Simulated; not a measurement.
# MgBeS3: from a guess to a relaxed structure, part 2 of 2

The task: take a trial cell of MgBeS3 to zero force and stress.

DFT PBE, scalar-relativistic, plane waves, PAW. The steps go on from the part before.

### 4 Final relaxation

The end of the coarse run is made exact in the group found at a tolerance of 0.06 Å and reduced to its primitive cell.

Contents of input.yaml:

```yaml
crystal:
  lattice:
    - [2.4927622504, -5.205405161, 0.0]
    - [2.4927622504, 5.205405161, 0.0]
    - [0.0, 0.0, 4.5544779471]
  atoms:
    - { symbol: Mg, position: [0.5, 0.5, 0.0] }
    - { symbol: Be, position: [0.0, 0.0, 0.5] }
    - { symbol: S, position: [0.5, 0.5, 0.5] }
    - { symbol: S, position: [0.1890848729, 0.8109151271, 0.5] }
    - { symbol: S, position: [0.8109151271, 0.1890848729, 0.5] }
basis:
  ecutwfc: 420
kpoints:
  mp_grid: { grid: [8, 8, 8] }
hamiltonian:
  xc: pbe
scf:
  occupations: { method: gaussian, width: 0.01 }
output:
  forces: true
  stress: true
  eigenvalues: true
relax:
  adjacent_minimum: "off"
  f_tol: 0.01
  max_steps: 80
  cell: { stress_tol: 0.05 }
```

On the command line:

```console
> dft run input.yaml --threads 1 --pin off --max-ram 2560MiB --backend cpu --events-out ev --progress --plain --runs-dir out
```

Output, shortened:

```text
Warning: RAYON_NUM_THREADS=1 ignored (pool sized by the plan → 1); use --threads N
[...]
Pseudopotentials: kind: paw
Pseudopotential: Mg, paw, valence charge 10, recommended cutoff 420 eV (normal), Mg.paw
Pseudopotential: Be, paw, valence charge 2, recommended cutoff 420 eV (normal), Be.paw
Pseudopotential: S, paw, valence charge 6, recommended cutoff 420 eV (normal), S.paw
Functional definition: PBE
[...]
Crystal: 5 atoms, lattice volume = 118.196 Å³
Basis set: ecut = 420 eV, 2311 PW (Γ), exchange–correlation on 80×80×64 points (8 copies of the dense FFT grid, shifted against one another)
Bands: 20, of which v1, the nominal top of the filled ones, is band 15 counted from 1 (14 counted from 0)
Symmetry: 8 space group operations
Space group: Cmmm (ITA 65), of the structure as read, at distance tolerance 4.9e-5 Å
k-points: 105 of 512
[...]
  P = ⅓ Tr σ = -0.0000 GPa (-0.000 kbar)
--- Band table (eV; the first three rows and the last of 105) ---
  k-point 0: bands = ["-73.7693", "-40.5749", "-40.5619", "-40.4378", "-10.1038", "-8.2010", "-7.5499", "-0.8220", "-0.6570", "-0.3785", "-0.2836", "-0.0344", "1.8928", "3.2408", "3.4612", "3.8973", "5.4211", "8.0816", "8.9640", "9.3269"]
[...]
--- Relaxed structure (1 steps of the walk, 1 accepted, 1 SCFs on fresh bases) ---
  F+E_penalty+E_count = -4722.88202438 eV   max|allowed force component| = 4.895e-3 eV/Å   (the final SCF, on the basis selected at the relaxed cell)
  cell:  # Å, volume = 118.1963 Å³
    - [2.4927622504, -5.205405161, 0.0]
    - [2.4927622504, 5.205405161, 0.0]
    - [0.0, 0.0, 4.5544779471]
  atoms:
    - { symbol: Mg, position: [0.5, 0.5, 0.0] }
    - { symbol: Be, position: [0.0, 0.0, 0.49999999999999994] }
    - { symbol: S, position: [0.5, 0.5, 0.49999999999999994] }
    - { symbol: S, position: [0.18908487289999992, 0.8109151271000001, 0.49999999999999994] }
    - { symbol: S, position: [0.8109151271000001, 0.18908487289999992, 0.49999999999999994] }
```

Run time: 27 s. Hardware: 1 thread of Arm Neoverse V2, shared host; peak memory 0.5 GiB.

Step by step:

```
step  energy from step 1 (eV/cell)  largest force component (eV/Å)  pressure (GPa)  volume (Å³)
   1                        0.0000                          0.0049            0.00       118.20
   2                        0.0000                          0.0049            0.00       118.20
```

Step 1 is the start. Step 2 repeats the geometry before it on a plane-wave basis chosen anew for that cell, so its energy need not be comparable with the rows above.

Lengths and angles in the start's conventional setting:

|  | before | after | change |
| --- | --- | --- | --- |
| a (Å) | 4.986 | 4.986 | 0.0 % |
| b (Å) | 10.411 | 10.411 | 0.0 % |
| c (Å) | 4.554 | 4.554 | 0.0 % |
| volume (Å³/atom) | 23.64 | 23.64 | 0.0 % |
| shortest distance (Å) | 1.969 | 1.969 | 0.0 % |
| space group (0.01 Å) | Cmmm | Cmmm | same |

Forces and stress were held to the start's 8 operations: a distortion of lower symmetry was not tested.

### 5 Relaxation repeated from the relaxed cell

Changes to input.yaml since step 4:

```diff
@@ -18,3 +18,3 @@
 scf:
-  occupations: { method: gaussian, width: 0.01 }
+  occupations: { method: gaussian, width: 0.1 }
 output:
@@ -23,2 +23,6 @@
   eigenvalues: true
+  write_density: true
+  write_potential: true
+  elf: true
+  volumetric_format: npy
 relax:
```

On the command line:

```console
> dft run input.yaml --threads 1 --pin off --max-ram 2560MiB --backend cpu --events-out ev --progress --plain --runs-dir out
```

Output, shortened:

```text
Warning: RAYON_NUM_THREADS=1 ignored (pool sized by the plan → 1); use --threads N
[...]
[... 5 set-up lines as earlier in the session ...]
[...]
Crystal: 5 atoms, lattice volume = 118.196 Å³
Basis set: ecut = 420 eV, 2311 PW (Γ), exchange–correlation on 80×80×64 points (8 copies of the dense FFT grid, shifted against one another)
Bands: 20, of which v1, the nominal top of the filled ones, is band 15 counted from 1 (14 counted from 0)
[... 2 set-up lines as earlier in the session ...]
k-points: 105 of 512
[...]
        0.000000       0.000000       0.011839
  P = ⅓ Tr σ = -0.0031 GPa (-0.031 kbar)
--- Band table (eV; the first three rows and the last of 105) ---
  k-point 0: bands = ["-73.7706", "-40.5761", "-40.5630", "-40.4393", "-10.1088", "-8.2051", "-7.5526", "-0.8355", "-0.6632", "-0.3749", "-0.2891", "-0.0273", "1.8916", "3.2389", "3.4531", "3.8931", "5.4181", "8.0778", "8.9614", "9.3183"]
[...]
--- Relaxed structure (2 steps of the walk, 2 accepted, 1 SCFs on fresh bases) ---
  F+E_penalty+E_count = -4722.88617297 eV   max|allowed force component| = 8.973e-4 eV/Å   (the final SCF, on the basis selected at the relaxed cell)
  cell:  # Å, volume = 118.2064 Å³
    - [2.490977567423998, -5.209223152647852, 0.0]
    - [2.490977567423998, 5.209223152647852, 0.0]
    - [0.0, 0.0, 4.5547869403569585]
  atoms:
    - { symbol: Mg, position: [0.5, 0.5, 0.0] }
    - { symbol: Be, position: [0.0, 0.0, 0.5] }
    - { symbol: S, position: [0.5, 0.5, 0.5] }
    - { symbol: S, position: [0.1889267889788302, 0.8110732110211698, 0.5] }
    - { symbol: S, position: [0.8110732110211698, 0.1889267889788302, 0.5] }
```

Run time: 38 s. Hardware: 1 thread of Arm Neoverse V2, shared host; peak memory 0.51 GiB.

Step by step:

| step | E - E(step 1) (eV/cell) | largest force component (eV/Å) | pressure (GPa) | volume (Å³) |
| --- | --- | --- | --- | --- |
| 1 | 0.0000 | 0.0068 | -0.01 | 118.20 |
| 2 | 0.0000 | 0.0009 | 0.00 | 118.21 |
| 3 | 0.0000 | 0.0009 | 0.00 | 118.21 |

Step 1 is the start. Step 3 repeats the geometry before it on a plane-wave basis chosen anew for that cell, so its energy need not be comparable with the rows above.

Lengths and angles in the start's conventional setting:

|  | before | after | change |
| --- | --- | --- | --- |
| a (Å) | 4.986 | 4.982 | -0.1 % |
| b (Å) | 10.411 | 10.418 | +0.1 % |
| c (Å) | 4.554 | 4.555 | 0.0 % |
| volume (Å³/atom) | 23.64 | 23.64 | 0.0 % |
| shortest distance (Å) | 1.969 | 1.968 | 0.0 % |
| space group (0.01 Å) | Cmmm | Cmmm | same |

Forces and stress were held to the start's 8 operations: a distortion of lower symmetry was not tested.

The maps below are laid out on this run's own conventional cell (a, b, c = 4.982, 10.418, 4.555 Å).

Density in a lattice plane of the grid's cell (edges 10.42 and 4.55 Å, at 0.000 of the third edge), which holds Mg and Be and S.

Values in e/Å³, 6 rows by 12 columns:
```
 0.04  0.05  0.09  0.06  0.02  0.10  0.68  0.10  0.02  0.06  0.09  0.05
 0.12  0.30  0.88  0.52  0.07  0.35  1.03  0.35  0.07  0.52  0.88  0.30
 0.05  0.70  0.45  1.10  0.11  0.74  0.01  0.74  0.11  1.10  0.45  0.70
 0.12  0.30  0.88  0.52  0.07  0.35  1.03  0.35  0.07  0.52  0.88  0.30
 0.04  0.05  0.09  0.06  0.02  0.10  0.68  0.10  0.02  0.06  0.09  0.05
 0.01  0.02  0.02  0.01  0.01  0.13 29.81  0.13  0.01  0.01  0.02  0.02
```
Columns run along the first of these edges and rows up along the second, over one cell in 12 and 6 even steps from the bottom left corner. Atoms in the plane (fractional): Mg at (0.50, 0.00), Be at (0.00, 0.50), S at (0.50, 0.50), S at (0.81, 0.50), S at (0.19, 0.50).

ELF in the same plane.

Values, 6 rows by 12 columns:
```
0.15 0.38 0.64 0.50 0.03 0.19 0.15 0.19 0.03 0.50 0.64 0.38
0.12 0.81 0.89 0.90 0.07 0.81 0.85 0.81 0.07 0.90 0.89 0.81
0.01 0.89 0.12 0.86 0.11 0.87 0.00 0.87 0.11 0.86 0.12 0.89
0.12 0.81 0.89 0.90 0.07 0.81 0.85 0.81 0.07 0.90 0.89 0.81
0.15 0.38 0.64 0.50 0.03 0.19 0.15 0.19 0.03 0.50 0.64 0.38
0.03 0.03 0.02 0.01 0.01 0.11 0.17 0.11 0.01 0.01 0.02 0.03
```
Columns run along the first of these edges and rows up along the second, over one cell in 12 and 6 even steps from the bottom left corner. Atoms in the plane (fractional): Mg at (0.50, 0.00), Be at (0.00, 0.50), S at (0.50, 0.50), S at (0.81, 0.50), S at (0.19, 0.50).

Both are smooth fields of the valence electrons: close to the nuclei they are not physical.

The highest ELF values outside the cores: 0.92 beside S, off the lines to its neighbours, 0.9 Å from S; 0.91 on the S–Be line, 1.0 Å from S; 0.88 in the shell around S, 0.9 Å from S.

### 6 Changing settings: basis.precision f64, mp_grid.shift [0.5, 0.5, 0.5], eigensolver.kind davidson

Contents of input.yaml:

```yaml
crystal:
  lattice:
    - [2.4909775674, -5.2092231526, 0.0]
    - [2.4909775674, 5.2092231526, 0.0]
    - [0.0, 0.0, 4.5547869404]
  atoms:
    - { symbol: Mg, position: [0.5, 0.5, 0.0] }
    - { symbol: Be, position: [0.0, 0.0, 0.5] }
    - { symbol: S, position: [0.5, 0.5, 0.5] }
    - { symbol: S, position: [0.188926789, 0.811073211, 0.5] }
    - { symbol: S, position: [0.811073211, 0.188926789, 0.5] }
basis:
  ecutwfc: 420
  precision: f64
kpoints:
  mp_grid: { grid: [8, 8, 8], shift: [0.5, 0.5, 0.5] }
hamiltonian:
  xc: pbe
scf:
  occupations: { method: gaussian, width: 0.1 }
  eigensolver: { kind: davidson }
output:
  forces: true
  eigenvalues: true
  stress: true
```

On the command line:

```console
> dft run input.yaml --threads 1 --pin off --max-ram 2560MiB --backend cpu --events-out ev --progress --plain --runs-dir out
```

Output, shortened:

```text
Warning: RAYON_NUM_THREADS=1 ignored (pool sized by the plan → 1); use --threads N
[...]
[... 5 set-up lines as earlier in the session ...]
[...]
Crystal: 5 atoms, lattice volume = 118.206 Å³
Basis set: ecut = 420 eV, 2315 PW (Γ), exchange–correlation on 80×80×64 points (8 copies of the dense FFT grid, shifted against one another)
Bands: 20, of which v1, the nominal top of the filled ones, is band 15 counted from 1 (14 counted from 0)
[... 2 set-up lines as earlier in the session ...]
k-points: 80 of 512
[...]
SCF converged after 8 iterations
Free energy (F): -4722.889998 eV
[...]
E sigma→0 (E₀):  -4722.888745 eV
Entropy (-TS):   -0.002505 eV (-0.501 meV/atom)
Fermi energy:    3.761576 eV
[...]
--- Forces (eV/Å), atoms counted from 1 ---
  atom   1  Mg    -0.00000000     0.00000000     0.00000000
  atom   2  Be     0.00000000     0.00000000     0.00000000
  atom   3  S      0.00000000     0.00000000     0.00000000
  atom   4  S      0.00000000     0.02316084     0.00000000
  atom   5  S      0.00000000    -0.02316084     0.00000000
[...]
--- Stress (GPa, compression-positive) ---
       -0.020250       0.000000       0.000000
        0.000000      -0.072697       0.000000
        0.000000       0.000000      -0.011170
  P = ⅓ Tr σ = -0.0347 GPa (-0.347 kbar)
--- Band table (eV; the first three rows and the last of 80) ---
  k-point 0: bands = ["-73.7768", "-40.5824", "-40.5691", "-40.4454", "-10.0465", "-8.2360", "-7.6201", "-1.2516", "-0.8158", "-0.6942", "0.3565", "0.6789", "1.8400", "3.1551", "3.3337", "4.0374", "5.1194", "7.5953"]
[...]
```

Run time: 12 s. Hardware: 1 thread of Arm Neoverse V2, shared host; peak memory 0.41 GiB.

```csv
run,ending,energy change,pressure (GPa),gap (eV),force (eV/Å),cycles,time
step 5,converged,0,0.0,0.00,0.00,-,38 s
variant,converged,-0.8 meV/atom,0.0,0.00,0.02,8,12 s
```

Changing the arithmetic precision, k-point mesh and solver moves the energy by -0.8 meV/atom, and the largest force goes from 0.00 to 0.02 eV/Å. The energy is not variational in the mesh, so the sign tells nothing.

### 7 What came out

This closing draws on all 2 parts. Changes of volume or cell count from the first structure of part 1.

| quantity | value |
| --- | --- |
| symmetry at the end (tolerance 0.05 Å) | space group Cmmm (No. 65) |
| conventional cell | a = 4.982 Å, b = 10.418 Å, c = 4.555 Å, α = 90.00°, β = 90.00°, γ = 90.00° |
| volume | 23.64 Å³/atom |
| energy over the elements | -0.03 eV/atom |
| gap on the mesh | none (metal) |

In words: The space group Cmmm (No. 65) is kept, and the volume per atom grows by 15.5 % from the first guess. The formation energy of this structure is too near zero to say whether it is bound against the elements. No finished test with a distortion of lower symmetry is shown, so the end may be a saddle point. The final runs have no spin polarisation, so no magnetic state was tried and one may lie lower. Where forces pass 15 eV/Å atoms stand far too close, the PAW spheres overlap strongly and those numbers are rough.
